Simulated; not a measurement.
# TlSi2: which structure is lowest, part 3 of 3

2 trial structures of TlSi2 are relaxed, then compared.

DFT PBE, scalar-relativistic, plane waves, PAW. The steps go on from the part before.

## Step 7: Relaxing cell and atoms (candidate B)

The input, input.yaml:

```yaml
crystal:
  lattice:
    - [8.0286590614, 0.0, 0.0]
    - [-4.0143295307, 6.9530227055, 0.0]
    - [0.0, 0.0, 4.2082373106]
  atoms:
    - { symbol: Tl, position: [0.3333333333, 0.6666666667, 0.0] }
    - { symbol: Tl, position: [0.6666666667, 0.3333333333, 0.0] }
    - { symbol: Tl, position: [0.0, 0.0, 0.5] }
    - { symbol: Si, position: [0.2812528656, 0.0, 0.0] }
    - { symbol: Si, position: [0.7187471344, 0.7187471344, 0.0] }
    - { symbol: Si, position: [0.0, 0.2812528656, 0.0] }
    - { symbol: Si, position: [0.4249897687, 0.0, 0.5] }
    - { symbol: Si, position: [0.5750102313, 0.5750102313, 0.5] }
    - { symbol: Si, position: [0.0, 0.4249897687, 0.5] }
basis:
  ecutwfc: 420
kpoints:
  mp_grid: { grid: [6, 6, 10] }
hamiltonian:
  xc: pbe
scf:
  occupations: { method: gaussian, width: 0.1 }
output:
  forces: true
  stress: true
  eigenvalues: true
relax:
  adjacent_minimum: "off"
  f_tol: 0.01
  max_steps: 80
  cell: { stress_tol: 0.05 }
```

Run with:

```bash
$ dft run input.yaml --threads 1 --pin off --max-ram 2560MiB --backend cpu --events-out ev --progress --plain --runs-dir out
```

Log:

```text
Warning: RAYON_NUM_THREADS=1 ignored (pool sized by the plan → 1); use --threads N
Engine: dft, x86_64-unknown-linux-gnu
Pseudopotentials: kind: paw
Pseudopotential: Tl, paw, valence charge 13, recommended cutoff 420 eV (normal), Tl.paw
Pseudopotential: Si, paw, valence charge 4, recommended cutoff 420 eV (normal), Si.paw
Functional definition: PBE
  parameter kappa = 0.804
  parameter beta = 0.06672455060314922
  exchange = pbe_x(kappa = kappa, mu = beta*pi^2/3)
  correlation = pbe_c(beta = beta)
Crystal: 9 atoms, lattice volume = 234.918 Å³
Basis set: ecut = 420 eV, 4569 PW (Γ), exchange–correlation on 108×108×60 points (8 copies of the dense FFT grid, shifted against one another)
Bands: 41, of which v1, the nominal top of the filled ones, is band 32 counted from 1 (31 counted from 0)
Symmetry: 12 space group operations
Space group: P-62m (ITA 189), of the structure as read, at distance tolerance 6.2e-5 Å
k-points: 42 of 360 (time reversal used)
Non-local potential: Tl, projectors of the file, l = 0: 2, l = 1: 2, l = 2: 2, l = 3: 1
Non-local potential: Si, projectors of the file, l = 0: 2, l = 1: 2, l = 2: 2
PAW form: soft (Blöchl's): semilocal exchange-correlation on the pseudo side does not see the compensation charge
PAW one-centre angular grid: Tl, 590 points (default); XC on 64 Gauss nodes
PAW one-centre angular grid: Si, 110 points (default); XC on 64 Gauss nodes
Initial density: superposition of atomic densities (neutral atoms: chi_scale 0, normalization atom), corrected by the library's trained network
Initial wavefunctions: pseudopotential atomic-orbital guess
Functional: x = pbe(κ = 0.804, μ = 0.2195149727645171), c = pbe(β = 0.06672455060314922)
SCF iter   1: F=—  HF=-38140.718099 eV  |F-HF|=—  |Δ(HF+E_count)|=         —  Δρ=1.76e-3  dr2=9.47e-3  ethr=1.77e-3  ⟨swp⟩=6.8  Hψ=7338  notcnv=0  defer=1
preconditioner: auto → Kerker (q_TF=auto, 2.191 Å⁻¹)  [metal: Δε(μ)=0.021 eV  Ē_g=9.692 eV  σ=0.100 eV  W_gap=0.12  n_scr=44 (ndim 8)  ℏωp=19.2 eV  f_vac=0.000  D(μ)=5.32/eV (n_scr^D=32)]
SCF iter   2: F=—  HF=-38140.718931 eV  |F-HF|=—  |Δ(HF+E_count)|=   8.32e-4  Δρ=1.00e-3  dr2=3.92e-3  ethr=1.50e-5  ⟨swp⟩=2.0  Hψ=3360  notcnv=0  defer=1
SCF iter   3: F=—  HF=-38140.718934 eV  |F-HF|=—  |Δ(HF+E_count)|=   3.65e-6  Δρ=2.12e-4  dr2=3.34e-4  ethr=6.22e-6  ⟨swp⟩=2.1  Hψ=2071  notcnv=0  defer=1
SCF iter   4: F=—  HF=-38140.718892 eV  |F-HF|=—  |Δ(HF+E_count)|=   4.20e-5  Δρ=8.31e-5  dr2=3.32e-5  ethr=5.30e-7  ⟨swp⟩=2.4  Hψ=2264  notcnv=0  defer=1
SCF iter   5: F=—  HF=-38140.718894 eV  |F-HF|=—  |Δ(HF+E_count)|=   1.88e-6  Δρ=2.15e-5  dr2=1.90e-6  ethr=5.27e-8  ⟨swp⟩=2.1  Hψ=2260  notcnv=0  defer=1
SCF iter   6: F=—  HF=-38140.718895 eV  |F-HF|=—  |Δ(HF+E_count)|=   3.79e-7  Δρ=8.17e-6  dr2=2.94e-7  ethr=3.01e-9  ⟨swp⟩=2.8  Hψ=3064  notcnv=0  defer=1
SCF iter   7: F=-38140.718895 eV  HF=-38140.718895 eV  |F-HF|=1.64e-8  |Δ(HF+E_count)|=   1.58e-7  Δρ=2.28e-6  dr2=2.10e-8  ethr=1.59e-10  ⟨swp⟩=9.3  Hψ=7416  notcnv=0
SCF 1 converged in 7 iterations: F = -38140.718895 eV  dr2 = 2.10e-8
relax step   1: F+E_penalty+E_count = -38140.71889491 eV  Δ(F+E_penalty+E_count) = +0.000e0 eV  max|allowed force component| = 3.464e-1 eV/Å  Δτ_max = 0.0000 Å  P = +0.276 GPa  Ω = 234.918 Å³  (7 SCF iters, dr2 threshold 1.00e-7 eV, accepted)
Crystal: 9 atoms, lattice volume = 236.189 Å³
Basis set: ecut = 420 eV, 4675 PW (Γ), exchange–correlation on 108×108×60 points (8 copies of the dense FFT grid, shifted against one another)
Initial density: handed on by an earlier stage of this run
Initial wavefunctions: those handed on with the density
iter 1 solved again at ethr=5.27e-5 eV; its pass at ethr=3.10e-3 eV (dr2=3.32e-2 eV) is discarded
SCF iter   1: F=—  HF=-38141.001216 eV  |F-HF|=—  |Δ(HF+E_count)|=         —  Δρ=3.80e-3  dr2=3.39e-2  ethr=5.27e-5  ⟨swp⟩=1.8  Hψ=10045  notcnv=0
preconditioner: auto → Kerker (q_TF=auto, 2.189 Å⁻¹)  [metal: Δε(μ)=0.064 eV  Ē_g=9.698 eV  σ=0.100 eV  W_gap=0.33  n_scr=44 (ndim 8)  ℏωp=19.2 eV  f_vac=0.000  D(μ)=4.75/eV (n_scr^D=32)]
SCF iter   2: F=—  HF=-38140.997819 eV  |F-HF|=—  |Δ(HF+E_count)|=   3.40e-3  Δρ=2.30e-3  dr2=1.24e-2  ethr=5.27e-5  ⟨swp⟩=1.0  Hψ=1730  notcnv=0
SCF iter   3: F=—  HF=-38140.995996 eV  |F-HF|=—  |Δ(HF+E_count)|=   1.82e-3  Δρ=2.05e-4  dr2=1.41e-4  ethr=1.96e-5  ⟨swp⟩=2.3  Hψ=2225  notcnv=0
SCF iter   4: F=—  HF=-38140.996068 eV  |F-HF|=—  |Δ(HF+E_count)|=   7.17e-5  Δρ=7.55e-5  dr2=2.16e-5  ethr=2.23e-7  ⟨swp⟩=2.3  Hψ=2497  notcnv=0
SCF iter   5: F=—  HF=-38140.996078 eV  |F-HF|=—  |Δ(HF+E_count)|=   1.01e-5  Δρ=1.76e-5  dr2=1.32e-6  ethr=3.42e-8  ⟨swp⟩=2.0  Hψ=2276  notcnv=0
SCF iter   6: F=-38140.996079 eV  HF=-38140.996079 eV  |F-HF|=6.14e-8  |Δ(HF+E_count)|=   8.43e-7  Δρ=5.95e-6  dr2=2.04e-7  ethr=1.43e-9  ⟨swp⟩=6.4  Hψ=6992  notcnv=0
SCF 2 converged in 6 iterations: F = -38140.996079 eV  dr2 = 2.04e-7
relax step   2: F+E_penalty+E_count = -38140.99607895 eV  Δ(F+E_penalty+E_count) = -2.772e-1 eV  max|allowed force component| = 2.186e-1 eV/Å  Δτ_max = 0.1366 Å  P = -0.212 GPa  Ω = 236.189 Å³  energy of the carried Pulay correction = -2.217e-4 eV  (6 SCF iters, dr2 threshold 9.00e-7 eV, accepted)
Crystal: 9 atoms, lattice volume = 231.827 Å³
Basis set: ecut = 420 eV, 4525 PW (Γ), exchange–correlation on 108×108×60 points (8 copies of the dense FFT grid, shifted against one another)
iter 1 solved again at ethr=6.91e-5 eV; its pass at ethr=3.10e-3 eV (dr2=4.35e-2 eV) is discarded
SCF iter   1: F=—  HF=-38141.301373 eV  |F-HF|=—  |Δ(HF+E_count)|=         —  Δρ=3.94e-3  dr2=4.39e-2  ethr=6.91e-5  ⟨swp⟩=1.3  Hψ=10197  notcnv=0
preconditioner: auto → Kerker (q_TF=auto, 2.196 Å⁻¹)  [metal: Δε(μ)=0.023 eV  Ē_g=9.755 eV  σ=0.100 eV  W_gap=0.13  n_scr=32 (ndim 8)  ℏωp=19.4 eV  f_vac=0.000  D(μ)=5.23/eV (n_scr^D=32)]
SCF iter   2: F=—  HF=-38141.294956 eV  |F-HF|=—  |Δ(HF+E_count)|=   6.42e-3  Δρ=2.40e-3  dr2=1.69e-2  ethr=6.91e-5  ⟨swp⟩=1.0  Hψ=1722  notcnv=0
SCF iter   3: F=—  HF=-38141.291358 eV  |F-HF|=—  |Δ(HF+E_count)|=   3.60e-3  Δρ=2.71e-4  dr2=4.01e-4  ethr=2.68e-5  ⟨swp⟩=2.5  Hψ=2330  notcnv=0
SCF iter   4: F=—  HF=-38141.291444 eV  |F-HF|=—  |Δ(HF+E_count)|=   8.61e-5  Δρ=1.14e-4  dr2=6.99e-5  ethr=6.36e-7  ⟨swp⟩=2.2  Hψ=2612  notcnv=0
SCF iter   5: F=—  HF=-38141.291453 eV  |F-HF|=—  |Δ(HF+E_count)|=   9.30e-6  Δρ=2.57e-5  dr2=3.94e-6  ethr=1.11e-7  ⟨swp⟩=2.0  Hψ=2146  notcnv=0
SCF iter   6: F=-38141.291455 eV  HF=-38141.291455 eV  |F-HF|=1.33e-7  |Δ(HF+E_count)|=   1.12e-6  Δρ=1.04e-5  dr2=4.58e-7  ethr=1.43e-9  ⟨swp⟩=7.0  Hψ=7386  notcnv=0
SCF 3 converged in 6 iterations: F = -38141.291455 eV  dr2 = 4.58e-7
relax step   3: F+E_penalty+E_count = -38141.29145466 eV  Δ(F+E_penalty+E_count) = -2.954e-1 eV  max|allowed force component| = 2.379e-1 eV/Å  Δτ_max = 0.0945 Å  P = -0.636 GPa  Ω = 231.827 Å³  energy of the carried Pulay correction = +5.445e-4 eV  (6 SCF iters, dr2 threshold 9.00e-7 eV, accepted)
[... 12 lines left out ...]
relax step   4: F+E_penalty+E_count = -38141.27428932 eV  Δ(F+E_penalty+E_count) = +1.717e-2 eV  max|allowed force component| = 3.808e-1 eV/Å  Δτ_max = 0.1842 Å  P = -0.112 GPa  Ω = 230.131 Å³  energy of the carried Pulay correction = +8.463e-4 eV  (7 SCF iters, dr2 threshold 9.00e-7 eV, rejected (line search))
[... 16 lines left out ...]
relax step   5: F+E_penalty+E_count = -38141.34780596 eV  Δ(F+E_penalty+E_count) = -5.635e-2 eV  max|allowed force component| = 1.009e-1 eV/Å  Δτ_max = 0.0744 Å  P = +0.758 GPa  Ω = 227.497 Å³  energy of the carried Pulay correction = +1.319e-3 eV  (10 SCF iters, accepted)
[... 11 lines left out ...]
relax step   6: F+E_penalty+E_count = -38141.35763216 eV  Δ(F+E_penalty+E_count) = -9.826e-3 eV  max|allowed force component| = 5.772e-2 eV/Å  Δτ_max = 0.0299 Å  P = -0.234 GPa  Ω = 235.303 Å³  energy of the carried Pulay correction = -6.733e-5 eV  (6 SCF iters, dr2 threshold 9.00e-7 eV, accepted)
[... 9 lines left out ...]
relax step   7: F+E_penalty+E_count = -38141.36343217 eV  Δ(F+E_penalty+E_count) = -5.800e-3 eV  max|allowed force component| = 4.291e-2 eV/Å  Δτ_max = 0.0339 Å  P = -0.039 GPa  Ω = 234.036 Å³  energy of the carried Pulay correction = +1.547e-4 eV  (5 SCF iters, dr2 threshold 5.74e-7 eV, accepted)
[... 10 lines left out ...]
relax step   8: F+E_penalty+E_count = -38141.36505801 eV  Δ(F+E_penalty+E_count) = -1.626e-3 eV  max|allowed force component| = 1.144e-2 eV/Å  Δτ_max = 0.0236 Å  P = +0.038 GPa  Ω = 234.600 Å³  energy of the carried Pulay correction = +5.575e-5 eV  (6 SCF iters, dr2 threshold 1.15e-7 eV, accepted)
[... 12 lines left out ...]
relax step   9: F+E_penalty+E_count = -38141.36554251 eV  Δ(F+E_penalty+E_count) = -4.845e-4 eV  max|allowed force component| = 2.743e-3 eV/Å  Δτ_max = 0.0199 Å  P = +0.014 GPa  Ω = 235.970 Å³  energy of the carried Pulay correction = -1.837e-4 eV  (7 SCF iters, dr2 threshold 1.18e-8 eV, accepted)
Basis set: ecut = 420 eV, 4627 PW (Γ), exchange–correlation on 120×120×54 points (8 copies of the dense FFT grid, shifted against one another)
Initial wavefunctions: pseudopotential atomic-orbital guess (no wavefunctions were taken with the density)
iter 1 solved again at ethr=3.57e-7 eV; its pass at ethr=3.10e-3 eV (dr2=2.25e-4 eV) is discarded
SCF iter   1: F=—  HF=-38141.368253 eV  |F-HF|=—  |Δ(HF+E_count)|=         —  Δρ=1.07e-4  dr2=3.26e-6  ethr=3.57e-7  ⟨swp⟩=3.0  Hψ=12392  notcnv=0
preconditioner: auto → Kerker (q_TF=auto, 2.189 Å⁻¹)  [metal: Δε(μ)=0.009 eV  Ē_g=9.801 eV  σ=0.100 eV  W_gap=0.05  n_scr=32 (ndim 8)  ℏωp=19.2 eV  f_vac=0.000  D(μ)=5.52/eV (n_scr^D=32)]
SCF iter   2: F=—  HF=-38141.368194 eV  |F-HF|=—  |Δ(HF+E_count)|=   5.93e-5  Δρ=5.63e-5  dr2=8.66e-7  ethr=5.17e-9  ⟨swp⟩=2.3  Hψ=2783  notcnv=0
SCF iter   3: F=—  HF=-38141.368210 eV  |F-HF|=—  |Δ(HF+E_count)|=   1.57e-5  Δρ=2.67e-6  dr2=4.74e-9  ethr=1.38e-9  ⟨swp⟩=2.0  Hψ=3053  notcnv=0
SCF iter   4: F=—  HF=-38141.368210 eV  |F-HF|=—  |Δ(HF+E_count)|=   2.56e-8  Δρ=5.66e-7  dr2=1.17e-9  ethr=7.53e-12  ⟨swp⟩=2.0  Hψ=2942  notcnv=0
SCF iter   5: F=—  HF=-38141.368210 eV  |F-HF|=—  |Δ(HF+E_count)|=  8.80e-10  Δρ=1.87e-7  dr2=2.21e-10  ethr=1.85e-12  ⟨swp⟩=2.3  Hψ=2542  notcnv=0
SCF iter   6: F=-38141.368210 eV  HF=-38141.368210 eV  |F-HF|=7.28e-12  |Δ(HF+E_count)|=  1.02e-10  Δρ=9.30e-8  dr2=1.96e-11  ethr=1.00e-12  ⟨swp⟩=4.9  Hψ=5958  notcnv=0
SCF 10 converged in 6 iterations: F = -38141.368210 eV  dr2 = 1.96e-11
relax step  10: F+E_penalty+E_count = -38141.36820953 eV  Δ(F+E_penalty+E_count) = -2.667e-3 eV  max|allowed force component| = 3.122e-3 eV/Å  Δτ_max = 0.0000 Å  P = +0.018 GPa  Ω = 235.970 Å³  stress off target by 1.97e-2 GPa  SCF on the basis re-selected at this cell (its energy is not comparable with the rows above)  (6 SCF iters)
basis re-selected at this cell: Δ(F+E_penalty+E_count) = -2.667e-3 eV, ΔP = +0.004 GPa vs the last step (what re-selecting the basis moved, of the pressure what is left beyond the Pulay correction that the steps carried, after the strain that the cell walked since its last selection, with what the two solves' SCF thresholds leave and, on support functions, any second-order correction that the steps lacked; it is no measure of the basis error at this ecutwfc). The dense FFT grid was sized anew with the basis: this SCF ran on 60×60×27 points, the steps before it on 54×54×30, so part of this shift can come from that change (see relax.cell in the input reference). This SCF's stress stands 1.97e-2 GPa from its target on what of the cell is left free (relax.cell.stress_tol is 5.00e-2 GPa) and its largest allowed force component is 3.12e-3 eV/Å (relax.f_tol is 1.00e-2 eV/Å): within both
SCF converged after 6 iterations
Free energy (F): -38141.368210 eV
Harris-Foulkes:  -38141.368210 eV  (|F-HF|=7.28e-12)
Internal energy: -38141.340610 eV  (E = F + TS)
E sigma→0 (E₀):  -38141.354410 eV
Entropy (-TS):   -0.027599 eV (-3.067 meV/atom)
Fermi energy:    6.371969 eV
--- Per-component energies (eV) ---
  E_band       = -81.727821
  E_kinetic    = 1230.217307
  E_local      = -3772.846083  (includes V_loc(G=0)·N_el)
  E_nonlocal   = 1108.213324
  E_hartree    = 1441.897306
  E_xc         = -1016.672299
  E_vxc        = -697.742720  (∫ρ·V_xc dr)
  E_paw        = -33568.045792  (= ΣΔE_a)
  E_vpaw       = -833.364145  (= ΣTr[D̂ρ^β])
  E_aug_tail   = 0.000142  (compensation charges beyond the density's cutoff)
  E_ewald      = -3564.104516
  E_smearing   = -0.027599  (= −TS)
  E_closure    = -0.000000  (closes the sum)
  Σ components = -38141.368210   (vs F -38141.368210, Δ=0.00e0)
--- Forces (eV/Å), atoms counted from 1 ---
  atom   1  Tl    -0.00000000     0.00000000    -0.00000000
  atom   2  Tl    -0.00000000     0.00000000    -0.00000000
  atom   3  Tl    -0.00000000    -0.00000000    -0.00000000
  atom   4  Si     0.00111657    -0.00000000     0.00000000
  atom   5  Si    -0.00055828    -0.00096698     0.00000000
  atom   6  Si    -0.00055828     0.00096698     0.00000000
  atom   7  Si    -0.00312223     0.00000000     0.00000000
  atom   8  Si     0.00156111     0.00270393     0.00000000
  atom   9  Si     0.00156111    -0.00270393     0.00000000
  max |Σ_I F_I| component: 2.95e-17 eV/Å
--- Stress (GPa, compression-positive) ---
        0.017190      -0.000000       0.000000
       -0.000000       0.017190       0.000000
        0.000000       0.000000       0.019729
  P = ⅓ Tr σ = 0.0180 GPa (0.180 kbar)
--- Band table (eV; the first three rows and the last of 42) ---
  k-point 0: bands = ["-5.0923", "-5.0923", "-5.0400", "-4.9881", "-4.9153", "-4.9153", "-4.8279", "-4.8279", "-4.8142", "-4.8142", "-4.7808", "-4.7172", "-4.7172", "-4.6303", "-4.6303", "-4.5568", "-3.2095", "-3.2095", "-1.1626", "-1.1246", "1.2912", "1.2912", "2.1404", "3.9846", "3.9846", "4.6955", "4.7006", "5.2835", "5.2835", "6.4820", "6.4820", "7.3180", "7.3180", "7.8045", "7.8846", "8.5187", "8.5187", "8.9379", "9.6736", "10.0006", "10.0006"]
  k-point 1: bands = ["-5.0829", "-5.0829", "-5.0187", "-4.9631", "-4.9130", "-4.9130", "-4.8453", "-4.8453", "-4.8276", "-4.8276", "-4.7545", "-4.7142", "-4.7142", "-4.6451", "-4.6451", "-4.4495", "-3.1135", "-3.1135", "-1.0600", "-1.0254", "1.3755", "1.3755", "2.2143", "3.3568", "3.9777", "3.9777", "4.5865", "4.5865", "5.6253", "6.6174", "6.6174", "7.3611", "7.4937", "7.4937", "7.8460", "8.5271", "9.2904", "9.2904", "9.3046", "9.8230", "9.8230"]
  k-point 2: bands = ["-5.0605", "-5.0605", "-4.9629", "-4.9075", "-4.9075", "-4.8983", "-4.8861", "-4.8861", "-4.8619", "-4.8619", "-4.7135", "-4.7135", "-4.6868", "-4.6766", "-4.6766", "-4.1286", "-2.8277", "-2.8277", "-0.7481", "-0.7275", "1.5349", "1.5349", "1.8557", "2.4743", "3.1568", "3.1568", "4.5147", "4.5147", "6.0400", "6.1713", "6.6656", "6.6656", "6.6867", "7.7334", "7.7334", "8.1175", "8.7912", "8.7912", "9.7350", "10.1821", "10.2624"]
  k-point 41: bands = ["-5.0359", "-4.9934", "-4.9934", "-4.9604", "-4.9474", "-4.9349", "-4.9349", "-4.8727", "-4.8131", "-4.8131", "-4.7479", "-4.7479", "-4.6773", "-4.6773", "-4.5136", "-1.6241", "-1.6241", "-1.3350", "-1.1881", "-1.1881", "-0.9103", "1.3007", "1.6783", "1.6783", "2.8809", "3.8622", "3.8622", "5.0381", "5.0381", "5.4207", "5.4207", "5.4871", "5.6290", "6.9573", "6.9760", "6.9760", "7.6985", "8.2701", "8.2701", "10.3132", "10.3132"]
--- Relaxed structure (9 steps of the walk, 8 accepted, 1 SCFs on fresh bases) ---
  F+E_penalty+E_count = -38141.36820953 eV   max|allowed force component| = 3.122e-3 eV/Å   (the final SCF, on the basis selected at the relaxed cell)
  cell:  # Å, volume = 235.9703 Å³
    - [8.50586326978199, -3.675439637398248e-33, 6.778941153765126e-18]
    - [-4.252931634890995, 7.366293672748174, -3.389470576882564e-18]
    - [3.5531952311666116e-18, -7.00541402387584e-34, 3.7660837691442075]
  atoms:
    - { symbol: Tl, position: [0.33333333333333326, 0.6666666666666666, 3.7876741115747965e-34] }
    - { symbol: Tl, position: [0.6666666666666667, 0.33333333333333326, -1.925929944387236e-34] }
    - { symbol: Tl, position: [-4.33989781074527e-19, -2.7721332296799444e-20, 0.5] }
    - { symbol: Si, position: [0.28562297416332594, -2.772133229679986e-20, -1.5427444714140803e-19] }
    - { symbol: Si, position: [0.714377025836674, 0.714377025836674, 7.71372235707037e-20] }
    - { symbol: Si, position: [7.51601381185269e-38, 0.28562297416332594, 7.713722357070409e-20] }
    - { symbol: Si, position: [0.4536809271511553, -2.772133229679986e-20, 0.5] }
    - { symbol: Si, position: [0.5463190728488445, 0.5463190728488444, 0.5] }
    - { symbol: Si, position: [2.7546708207438276e-17, 0.4536809271511554, 0.5] }
```

Run time: 3.5 min. Hardware: 1 thread of Intel Xeon 6975P-C (Granite Rapids), shared host; peak memory 0.67 GiB.

The steps of the relaxation:

```csv
step,energy from step 1 (eV/cell),largest force component (eV/Å),pressure (GPa),volume (Å³)
1,0.0000,0.3464,0.28,234.92
2,-0.2772,0.2186,-0.21,236.19
3,-0.5726,0.2379,-0.64,231.83
4,-0.5554,0.3808,-0.11,230.13
5,-0.6289,0.1009,0.76,227.50
6,-0.6387,0.0577,-0.23,235.30
7,-0.6445,0.0429,-0.04,234.04
8,-0.6462,0.0114,0.04,234.60
9,-0.6466,0.0027,0.01,235.97
10,-0.6493,0.0031,0.02,235.97
```

Step 1 is the start. Step 10 repeats the geometry before it on a plane-wave basis chosen anew for that cell, so its energy need not be comparable with the rows above. Step 4 was tried and not accepted.

|  | before | after | change |
| --- | --- | --- | --- |
| a (Å) | 8.029 | 8.506 | +5.9 % |
| b (Å) | 8.029 | 8.506 | +5.9 % |
| c (Å) | 4.208 | 3.766 | -10.5 % |
| volume (Å³/atom) | 26.10 | 26.22 | +0.4 % |
| shortest distance (Å) | 2.400 | 2.364 | -1.5 % |
| space group (0.01 Å) | P-62m | P-62m | same |

Forces and stress were held to the start's 12 operations: a distortion of lower symmetry was not tested.

## Step 8: Results

The summary covers parts 1 to 3.

Formation energies count from the elements, computed with the same settings in runs not shown here.

| candidate | start | space group at the end | atoms | volume (Å³/atom) | energy above the lowest (meV/atom) | gap on the mesh (eV) | formation energy (eV/atom) |
| --- | --- | --- | --- | --- | --- | --- | --- |
| A | cubic Laves (C15) type (Fd-3m, No. 227) | Fd-3m | 6 | 20.37 | 0.0 | 0.00 | +0.517 |
| B | Fe2P type (P-62m, No. 189) | P-62m | 9 | 26.22 | 144.5 | 0.00 | +0.662 |

**Reading.** The lowest is A, in Fd-3m; B follows 145 meV/atom higher. Other structures, not tried here, may lie lower. The lowest formation energy here, +0.52 eV/atom, is positive, so the elements lie lower than the structures tried; another structure of the compound can lie lower. The runs treat Tl without spin-orbit coupling.
